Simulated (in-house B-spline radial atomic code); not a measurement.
**Mc¹⁰⁺: excited configurations**

How much energy does it take to promote electrons of Mc¹⁰⁺ to other shells? Each configuration is solved by itself and compared with the reference.

Program: in-house B-spline radial atomic code version 1. Level of theory: Dirac-Hartree-Fock, average of configuration, Fermi nucleus, basis-set limit. These are calculated values, not measurements, unless marked.

## Step 1: The atom as given

- element: moscovium (Z = 115)
- charge: +10
- electrons: 105
- configuration: [Rn] 5f14 6d5
- Hamiltonian: Dirac-Coulomb
- nucleus: Fermi, rms radius 6.104 fm

Outer shells as boxes (Hund's rule):

[Rn] 5f14 6d5
```
[Rn] core
5f [↑↓][↑↓][↑↓][↑↓][↑↓][↑↓][↑↓]
6d [↑ ][↑ ][↑ ][↑ ][↑ ]
```

The boxes draw the filling by Hund's rule, which heavy ions in jj coupling don't follow; these runs average over all states of the configuration.

The configuration is taken from the isoelectronic series, and need not be the lowest at this charge.

Settings, as recorded:

```ini
Z = 115
electrons = 105.0
configuration = [Rn] 5f14 6d5
hamiltonian = dirac
method = hf
spin_polarised = False
nucleus = fermi
rms_radius = 6.103572572549927
mass_number = 290
atomic_mass = 290.196235
speed_of_light = 137.035999084
```

From the earlier run of the reference: total energy -50922.618036 hartree. Levels, eight at most:

```
orbital  occupation  energy (eV)  <r> (bohr)
  5d5/2           6      -494.38      0.5735
  6s1/2           2      -339.11      0.8618
  6p1/2           2      -290.33      0.9031
  5f5/2           6      -277.10      0.6436
  5f7/2           8      -268.87      0.6578
  6p3/2           4      -225.39       1.085
  6d3/2           2      -164.30       1.245
  6d5/2           3      -157.87       1.299
```

## Step 2: Run with [Rn] 5f13 6d5 8d1

The settings differ from step 1 so:

```diff
@@ -2,3 +2,3 @@
 electrons = 105.0
-configuration = [Rn] 5f14 6d5
+configuration = [Rn] 5f13 6d5 8d1
 hamiltonian = dirac
```

The program writes no log. Results of the run, from its result record (rounded, main fields):

```text
{
  "status": "converged",
  "iterations": 9,
  "energy [hartree]": {"total": -50914.8370628, "kinetic": 74978.135425, "nuclear": -142488.876446, "coulomb": 17298.9280963, "exact_exchange": -703.024137957},
  "breit [hartree]": {"gaunt": 98.7196, "retardation": -9.878369, "frequency_dependence": -2.865385},
  "qed [hartree]": {"uehling": -38.01534, "wichmann_kroll": 2.432442},
  "recoil [hartree]": 0.04437409,
  "orbitals [hartree, bohr; first row names the columns]": [
    ["name", "occ", "eps", "<r>"],
    ["1s1/2", 2.0, -7614.0689, 0.0093173],
    ["2s1/2", 2.0, -1581.9845, 0.038163],
    ["2p1/2", 2.0, -1543.1385, 0.029336],
    ["2p3/2", 4.0, -1078.0957, 0.043264],
    ["3s1/2", 2.0, -435.57894, 0.10166],
    ["3p1/2", 2.0, -416.27494, 0.093689],
    ["3p3/2", 4.0, -302.56103, 0.11843],
    ["3d3/2", 4.0, -272.18083, 0.10091],
    ["3d5/2", 6.0, -253.55447, 0.10752],
    ["4s1/2", 2.0, -132.89827, 0.21833],
    ["4p1/2", 2.0, -123.27793, 0.21355],
    ["4p3/2", 4.0, -90.299615, 0.25752],
    ["4d3/2", 4.0, -75.279475, 0.24877],
    ["4d5/2", 6.0, -70.093586, 0.26033],
    ["5s1/2", 2.0, -40.941612, 0.43189],
    ["5p1/2", 2.0, -36.487889, 0.43769],
    ["5p3/2", 4.0, -26.896362, 0.52059],
    ["4f5/2", 6.0, -50.458927, 0.23963],
    ["4f7/2", 8.0, -48.938089, 0.24499],
    ["5d3/2", 4.0, -20.287253, 0.54712],
    ["5d5/2", 6.0, -18.920044, 0.57099],
    ["6s1/2", 2.0, -13.094166, 0.85399],
    ["6p1/2", 2.0, -11.277067, 0.89302],
    ["6p3/2", 4.0, -8.8086744, 1.0673],
    ["5f5/2", 5.5714, -10.928274, 0.63666],
    ["5f7/2", 7.4286, -10.62037, 0.6502],
    ["6d3/2", 2.0, -6.4993089, 1.2134],
    ["6d5/2", 3.0, -6.243793, 1.265],
    ["8d3/2", 0.4, -2.1006879, 3.7437],
    ["8d5/2", 0.6, -2.0578018, 3.8264]
  ],
  "sum_r [bohr^k]": {"-1": 1240.214, "1": 45.67964, "2": 47.3569},
  "energy_minus_base [hartree]": 7.78097276
}
```

Run time: 1.5 s. Hardware: 1 thread, shared host.

energy_minus_base is the energy less that of the reference run.

Radial density 4πr²n(r) and radial functions P(r) = rR(r):

```
r (bohr)      4πr²n    5f7/2    6d5/2    8d5/2
 0.00150      124.9   0.0000   0.0001   0.0000
 0.00242      172.9   0.0000   0.0003   0.0001
 0.00391      210.0   0.0000   0.0010   0.0004
 0.00631      212.9   0.0001   0.0038   0.0014
  0.0102      184.6   0.0006   0.0130   0.0049
  0.0164      186.7   0.0035   0.0405   0.0152
  0.0265      232.0   0.0177   0.1101   0.0414
  0.0428      205.7   0.0764   0.2326   0.0873
  0.0691      221.4   0.2608   0.3032   0.1134
   0.112      204.9   0.6234   0.0441   0.0151
   0.180      182.9   0.7917  -0.3924  -0.1471
   0.291      117.6  -0.0003  -0.0192   0.0013
   0.469      80.35  -1.2314   0.6004   0.2141
   0.757      41.81  -1.1765  -0.3286  -0.1798
    1.22      14.41  -0.3689  -1.0760  -0.1839
    1.97      1.339  -0.0317  -0.4424   0.4612
    3.18     0.1630  -0.0004  -0.0304  -0.3727
    5.14     0.1816   0.0000  -0.0006  -0.4374
    8.30  0.0002305   0.0000   0.0000  -0.0162
    13.4  1.097e-11   0.0000   0.0000   0.0000
```

Clear maxima of the radial density (full grid of the record): 0.0050, 0.026, 0.088, 0.18, 4.0 bohr.

## Step 3: [Rn] 5f14 6d4 9s1

The settings differ from step 2 so:

```diff
@@ -2,3 +2,3 @@
 electrons = 105.0
-configuration = [Rn] 5f13 6d5 8d1
+configuration = [Rn] 5f14 6d4 9s1
 hamiltonian = dirac
```

Results of the run:

```text
{
  "status": "converged",
  "iterations": 10,
  "energy [hartree]": {"total": -50918.741921, "kinetic": 74980.6934267, "nuclear": -142531.053212, "coulomb": 17336.2001839, "exact_exchange": -704.582319859},
  "breit [hartree]": {"gaunt": 98.70826, "retardation": -9.876417, "frequency_dependence": -2.864672},
  "qed [hartree]": {"uehling": -38.01533, "wichmann_kroll": 2.432434},
  "recoil [hartree]": 0.04436891,
  "orbitals [hartree, bohr; first row names the columns]": [
    ["name", "occ", "eps", "<r>"],
    ["1s1/2", 2.0, -7613.7, 0.0093173],
    ["2s1/2", 2.0, -1581.5934, 0.038162],
    ["2p1/2", 2.0, -1542.7538, 0.029335],
    ["2p3/2", 4.0, -1077.6987, 0.043263],
    ["3s1/2", 2.0, -435.15044, 0.10166],
    ["3p1/2", 2.0, -415.84946, 0.093688],
    ["3p3/2", 4.0, -302.13224, 0.11843],
    ["3d3/2", 4.0, -271.7559, 0.10091],
    ["3d5/2", 6.0, -253.12745, 0.10752],
    ["4s1/2", 2.0, -132.48067, 0.21835],
    ["4p1/2", 2.0, -122.85942, 0.21357],
    ["4p3/2", 4.0, -89.89, 0.25756],
    ["4d3/2", 4.0, -74.867807, 0.24883],
    ["4d5/2", 6.0, -69.683722, 0.2604],
    ["5s1/2", 2.0, -40.569993, 0.43235],
    ["5p1/2", 2.0, -36.121444, 0.43829],
    ["5p3/2", 4.0, -26.567815, 0.52183],
    ["4f5/2", 6.0, -50.049928, 0.23945],
    ["4f7/2", 8.0, -48.529679, 0.2448],
    ["5d3/2", 4.0, -19.984917, 0.54905],
    ["5d5/2", 6.0, -18.627864, 0.57325],
    ["6s1/2", 2.0, -12.895464, 0.85873],
    ["6p1/2", 2.0, -11.085301, 0.89883],
    ["6p3/2", 4.0, -8.6640438, 1.0765],
    ["5f5/2", 6.0, -10.639247, 0.64215],
    ["5f7/2", 8.0, -10.336205, 0.65621],
    ["6d3/2", 1.6, -6.4126783, 1.2283],
    ["6d5/2", 2.4, -6.1685201, 1.2804],
    ["9s1/2", 1.0, -1.9985253, 4.1802]
  ],
  "sum_r [bohr^k]": {"-1": 1240.581, "1": 45.69329, "2": 49.94045},
  "energy_minus_base [hartree]": 3.87611462
}
```

Run time: 1.4 s. Hardware: 1 thread, shared host.

## Step 4: [Xe] 4f13 5d10 5f14 6s2 6p6 6d5 10g1

The settings differ from step 3 so:

```diff
@@ -2,3 +2,3 @@
 electrons = 105.0
-configuration = [Rn] 5f14 6d4 9s1
+configuration = [Xe] 4f13 5d10 5f14 6s2 6p6 6d5 10g1
 hamiltonian = dirac
```

Results of the run:

```text
{
  "status": "converged",
  "iterations": 10,
  "energy [hartree]": {"total": -50875.3131806, "kinetic": 74945.5700192, "nuclear": -142318.550597, "coulomb": 17197.2549665, "exact_exchange": -699.587569266},
  "breit [hartree]": {"gaunt": 98.69655, "retardation": -9.878347, "frequency_dependence": -2.867317},
  "qed [hartree]": {"uehling": -38.0202, "wichmann_kroll": 2.432752},
  "recoil [hartree]": 0.04437924,
  "orbitals [hartree, bohr; first row names the columns]": [
    ["name", "occ", "eps", "<r>"],
    ["1s1/2", 2.0, -7615.5912, 0.0093174],
    ["2s1/2", 2.0, -1583.5821, 0.038164],
    ["2p1/2", 2.0, -1544.7161, 0.029336],
    ["2p3/2", 4.0, -1079.7062, 0.043266],
    ["3s1/2", 2.0, -437.23796, 0.10165],
    ["3p1/2", 2.0, -417.92956, 0.093681],
    ["3p3/2", 4.0, -304.18927, 0.1184],
    ["3d3/2", 4.0, -273.8152, 0.10088],
    ["3d5/2", 6.0, -255.18588, 0.10748],
    ["4s1/2", 2.0, -134.20021, 0.21794],
    ["4p1/2", 2.0, -124.58445, 0.21312],
    ["4p3/2", 4.0, -91.422212, 0.25679],
    ["4d3/2", 4.0, -76.409593, 0.24789],
    ["4d5/2", 6.0, -71.180741, 0.25934],
    ["5s1/2", 2.0, -41.554074, 0.42982],
    ["5p1/2", 2.0, -37.09491, 0.43535],
    ["5p3/2", 4.0, -27.365024, 0.51755],
    ["4f5/2", 5.5714, -51.724714, 0.23952],
    ["4f7/2", 7.4286, -50.186105, 0.24485],
    ["5d3/2", 4.0, -20.746145, 0.54296],
    ["5d5/2", 6.0, -19.352121, 0.56663],
    ["5f5/2", 6.0, -11.287207, 0.62757],
    ["5f7/2", 8.0, -10.968827, 0.64096],
    ["6s1/2", 2.0, -13.343089, 0.8499],
    ["6p1/2", 2.0, -11.518117, 0.88839],
    ["6p3/2", 4.0, -9.0240498, 1.0623],
    ["6d3/2", 2.0, -6.7045251, 1.2066],
    ["6d5/2", 3.0, -6.4460968, 1.258],
    ["10g7/2", 0.44444, -0.70700847, 10.705],
    ["10g9/2", 0.55556, -0.70605062, 10.72]
  ],
  "sum_r [bohr^k]": {"-1": 1238.734, "1": 52.72089, "2": 161.3645},
  "energy_minus_base [hartree]": 47.304855
}
```

It took 1.9 s on 1 thread, shared host.

## Step 5: Configuration [Xe] 4f14 5d10 5f14 6s2 6p5 6d5 10p1

The settings differ from step 4 so:

```diff
@@ -2,3 +2,3 @@
 electrons = 105.0
-configuration = [Xe] 4f13 5d10 5f14 6s2 6p6 6d5 10g1
+configuration = [Xe] 4f14 5d10 5f14 6s2 6p5 6d5 10p1
 hamiltonian = dirac
```

Results of the run:

```text
{
  "status": "converged",
  "iterations": 10,
  "energy [hartree]": {"total": -50914.8586169, "kinetic": 74972.7072847, "nuclear": -142497.455357, "coulomb": 17313.551958, "exact_exchange": -703.662502249},
  "breit [hartree]": {"gaunt": 98.68984, "retardation": -9.874224, "frequency_dependence": -2.863605},
  "qed [hartree]": {"uehling": -38.013, "wichmann_kroll": 2.432264},
  "recoil [hartree]": 0.0443791,
  "orbitals [hartree, bohr; first row names the columns]": [
    ["name", "occ", "eps", "<r>"],
    ["1s1/2", 2.0, -7613.9685, 0.0093173],
    ["2s1/2", 2.0, -1581.8271, 0.038162],
    ["2p1/2", 2.0, -1542.9924, 0.029335],
    ["2p3/2", 4.0, -1077.929, 0.043263],
    ["3s1/2", 2.0, -435.37135, 0.10166],
    ["3p1/2", 2.0, -416.06991, 0.093689],
    ["3p3/2", 4.0, -302.35269, 0.11843],
    ["3d3/2", 4.0, -271.97872, 0.10091],
    ["3d5/2", 6.0, -253.35005, 0.10752],
    ["4s1/2", 2.0, -132.69877, 0.21835],
    ["4p1/2", 2.0, -123.07722, 0.21358],
    ["4p3/2", 4.0, -90.107145, 0.25757],
    ["4d3/2", 4.0, -75.089288, 0.24881],
    ["4d5/2", 6.0, -69.905236, 0.26039],
    ["5s1/2", 2.0, -40.780803, 0.43237],
    ["5p1/2", 2.0, -36.332478, 0.43858],
    ["5p3/2", 4.0, -26.775633, 0.52233],
    ["4f5/2", 6.0, -50.270914, 0.23944],
    ["4f7/2", 8.0, -48.750818, 0.24479],
    ["5d3/2", 4.0, -20.195628, 0.54839],
    ["5d5/2", 6.0, -18.839796, 0.57262],
    ["5f5/2", 6.0, -10.841766, 0.64085],
    ["5f7/2", 8.0, -10.539918, 0.65477],
    ["6s1/2", 2.0, -13.016702, 0.85672],
    ["6p1/2", 1.6667, -11.259189, 0.89707],
    ["6p3/2", 3.3333, -8.8390433, 1.0726],
    ["6d3/2", 2.0, -6.5343246, 1.224],
    ["6d5/2", 3.0, -6.280263, 1.2757],
    ["10p1/2", 0.33333, -1.33953, 6.1212],
    ["10p3/2", 0.66667, -1.2435475, 6.5956]
  ],
  "sum_r [bohr^k]": {"-1": 1240.289, "1": 48.12644, "2": 77.14614},
  "energy_minus_base [hartree]": 7.7594187
}
```

Wall time 1.7 s (1 thread, shared host).

## Step 6: Configuration [Xe] 4f14 5d9 5f14 6s2 6p6 6d5 8p1

The settings differ from step 5 so:

```diff
@@ -2,3 +2,3 @@
 electrons = 105.0
-configuration = [Xe] 4f14 5d10 5f14 6s2 6p5 6d5 10p1
+configuration = [Xe] 4f14 5d9 5f14 6s2 6p6 6d5 8p1
 hamiltonian = dirac
```

Results of the run:

```text
{
  "status": "converged",
  "iterations": 10,
  "energy [hartree]": {"total": -50906.6877573, "kinetic": 74969.4240873, "nuclear": -142467.236512, "coulomb": 17293.1527903, "exact_exchange": -702.028122756},
  "breit [hartree]": {"gaunt": 98.68985, "retardation": -9.873486, "frequency_dependence": -2.865233},
  "qed [hartree]": {"uehling": -38.01647, "wichmann_kroll": 2.432516},
  "recoil [hartree]": 0.04438961,
  "orbitals [hartree, bohr; first row names the columns]": [
    ["name", "occ", "eps", "<r>"],
    ["1s1/2", 2.0, -7614.2666, 0.0093173],
    ["2s1/2", 2.0, -1582.1605, 0.038162],
    ["2p1/2", 2.0, -1543.3235, 0.029335],
    ["2p3/2", 4.0, -1078.2619, 0.043262],
    ["3s1/2", 2.0, -435.67294, 0.10165],
    ["3p1/2", 2.0, -416.37664, 0.093684],
    ["3p3/2", 4.0, -302.64804, 0.11842],
    ["3d3/2", 4.0, -272.27822, 0.10091],
    ["3d5/2", 6.0, -253.64662, 0.10752],
    ["4s1/2", 2.0, -132.96195, 0.21832],
    ["4p1/2", 2.0, -123.34018, 0.21355],
    ["4p3/2", 4.0, -90.362605, 0.2575],
    ["4d3/2", 4.0, -75.335628, 0.249],
    ["4d5/2", 6.0, -70.149015, 0.26059],
    ["5s1/2", 2.0, -40.950445, 0.43158],
    ["5p1/2", 2.0, -36.481098, 0.43731],
    ["5p3/2", 4.0, -26.868243, 0.5202],
    ["4f5/2", 6.0, -50.526667, 0.23932],
    ["4f7/2", 8.0, -49.005491, 0.24467],
    ["5d3/2", 3.6, -20.324611, 0.54603],
    ["5d5/2", 5.4, -18.956392, 0.5697],
    ["5f5/2", 6.0, -10.900152, 0.636],
    ["5f7/2", 8.0, -10.589905, 0.64949],
    ["6s1/2", 2.0, -13.068159, 0.85313],
    ["6p1/2", 2.0, -11.249086, 0.89205],
    ["6p3/2", 4.0, -8.7744891, 1.0662],
    ["6d3/2", 2.0, -6.4602176, 1.2134],
    ["6d5/2", 3.0, -6.2036854, 1.2654],
    ["8p1/2", 0.33333, -2.7712478, 2.9647],
    ["8p3/2", 0.66667, -2.4872921, 3.3019]
  ],
  "sum_r [bohr^k]": {"-1": 1240.026, "1": 45.12667, "2": 42.73411},
  "energy_minus_base [hartree]": 15.9302783
}
```

It took 1.5 s on 1 thread, shared host.

## Step 7: [Rn] 5f14 6d4 7s1

The settings differ from step 6 so:

```diff
@@ -2,3 +2,3 @@
 electrons = 105.0
-configuration = [Xe] 4f14 5d9 5f14 6s2 6p6 6d5 8p1
+configuration = [Rn] 5f14 6d4 7s1
 hamiltonian = dirac
```

Results of the run:

```text
{
  "status": "converged",
  "iterations": 10,
  "energy [hartree]": {"total": -50921.9435582, "kinetic": 74986.2789516, "nuclear": -142574.212451, "coulomb": 17370.769025, "exact_exchange": -704.779083724},
  "breit [hartree]": {"gaunt": 98.71333, "retardation": -9.87697, "frequency_dependence": -2.864323},
  "qed [hartree]": {"uehling": -38.01887, "wichmann_kroll": 2.432635},
  "recoil [hartree]": 0.04436824,
  "orbitals [hartree, bohr; first row names the columns]": [
    ["name", "occ", "eps", "<r>"],
    ["1s1/2", 2.0, -7613.3479, 0.0093173],
    ["2s1/2", 2.0, -1581.251, 0.038162],
    ["2p1/2", 2.0, -1542.408, 0.029335],
    ["2p3/2", 4.0, -1077.3553, 0.043263],
    ["3s1/2", 2.0, -434.81242, 0.10166],
    ["3p1/2", 2.0, -415.50933, 0.093688],
    ["3p3/2", 4.0, -301.79281, 0.11843],
    ["3d3/2", 4.0, -271.41592, 0.10091],
    ["3d5/2", 6.0, -252.7876, 0.10752],
    ["4s1/2", 2.0, -132.1456, 0.21834],
    ["4p1/2", 2.0, -122.52209, 0.21357],
    ["4p3/2", 4.0, -89.553648, 0.25757],
    ["4d3/2", 4.0, -74.530832, 0.24883],
    ["4d5/2", 6.0, -69.346933, 0.2604],
    ["5s1/2", 2.0, -40.241157, 0.43233],
    ["5p1/2", 2.0, -35.789223, 0.43833],
    ["5p3/2", 4.0, -26.238546, 0.52196],
    ["4f5/2", 6.0, -49.712733, 0.23946],
    ["4f7/2", 8.0, -48.192528, 0.24481],
    ["5d3/2", 4.0, -19.655688, 0.54921],
    ["5d5/2", 6.0, -18.299447, 0.57343],
    ["6s1/2", 2.0, -12.589155, 0.85916],
    ["6p1/2", 2.0, -10.772843, 0.90044],
    ["6p3/2", 4.0, -8.3679059, 1.0828],
    ["5f5/2", 6.0, -10.313093, 0.6427],
    ["5f7/2", 8.0, -10.010452, 0.65683],
    ["6d3/2", 1.6, -6.1279733, 1.2389],
    ["6d5/2", 2.4, -5.8903971, 1.2926],
    ["7s1/2", 1.0, -5.2091304, 1.6596]
  ],
  "sum_r [bohr^k]": {"-1": 1240.957, "1": 43.25874, "2": 33.87035},
  "energy_minus_base [hartree]": 0.67447745
}
```

It took 1.4 s on 1 thread, shared host.

## Step 8: Energies above the reference

| net move | configuration | energy above the reference (eV) | largest <r> (bohr) |
| --- | --- | --- | --- |
| 6d → 7s | [Rn] 5f14 6d4 7s1 | 18.353 | 1.66 |
| 6d → 9s | [Rn] 5f14 6d4 9s1 | 105.47 | 4.18 |
| 6p → 10p | [Xe] 4f14 5d10 5f14 6s2 6p5 6d5 10p1 | 211.14 | 6.60 |
| 5f → 8d | [Rn] 5f13 6d5 8d1 | 211.73 | 3.83 |
| 5d → 8p | [Xe] 4f14 5d9 5f14 6s2 6p6 6d5 8p1 | 433.48 | 3.30 |
| 4f → 10g | [Xe] 4f13 5d10 5f14 6s2 6p6 6d5 10g1 | 1287.23 | 10.7 |

Quantum defects of the promoted electron, δ = n − ζ/√(−2ε) with ζ = 11 and ε its orbital energy in hartree:

| promotion | δ |
| --- | --- |
| 6d → 7s | 3.592 |
| 6d → 9s | 3.498 |
| 6p → 10p | 3.113 |
| 5f → 8d | 2.600 |
| 5d → 8p | 3.159 |
| 4f → 10g | 0.746 |

What this shows: The energies run from 18.353 eV (6d → 7s) to 1287.23 eV (4f → 10g). Koopmans' estimate of the ionisation threshold is 157.87 eV; 4 configurations exceed it by over 2 % and could autoionise. Two partly filled shells share a symmetry and can mix in the average, which may lower the energy, for: 6p → 10p; 5f → 8d; 5d → 8p. These are averages over configurations, without correlation, not spectroscopic levels.
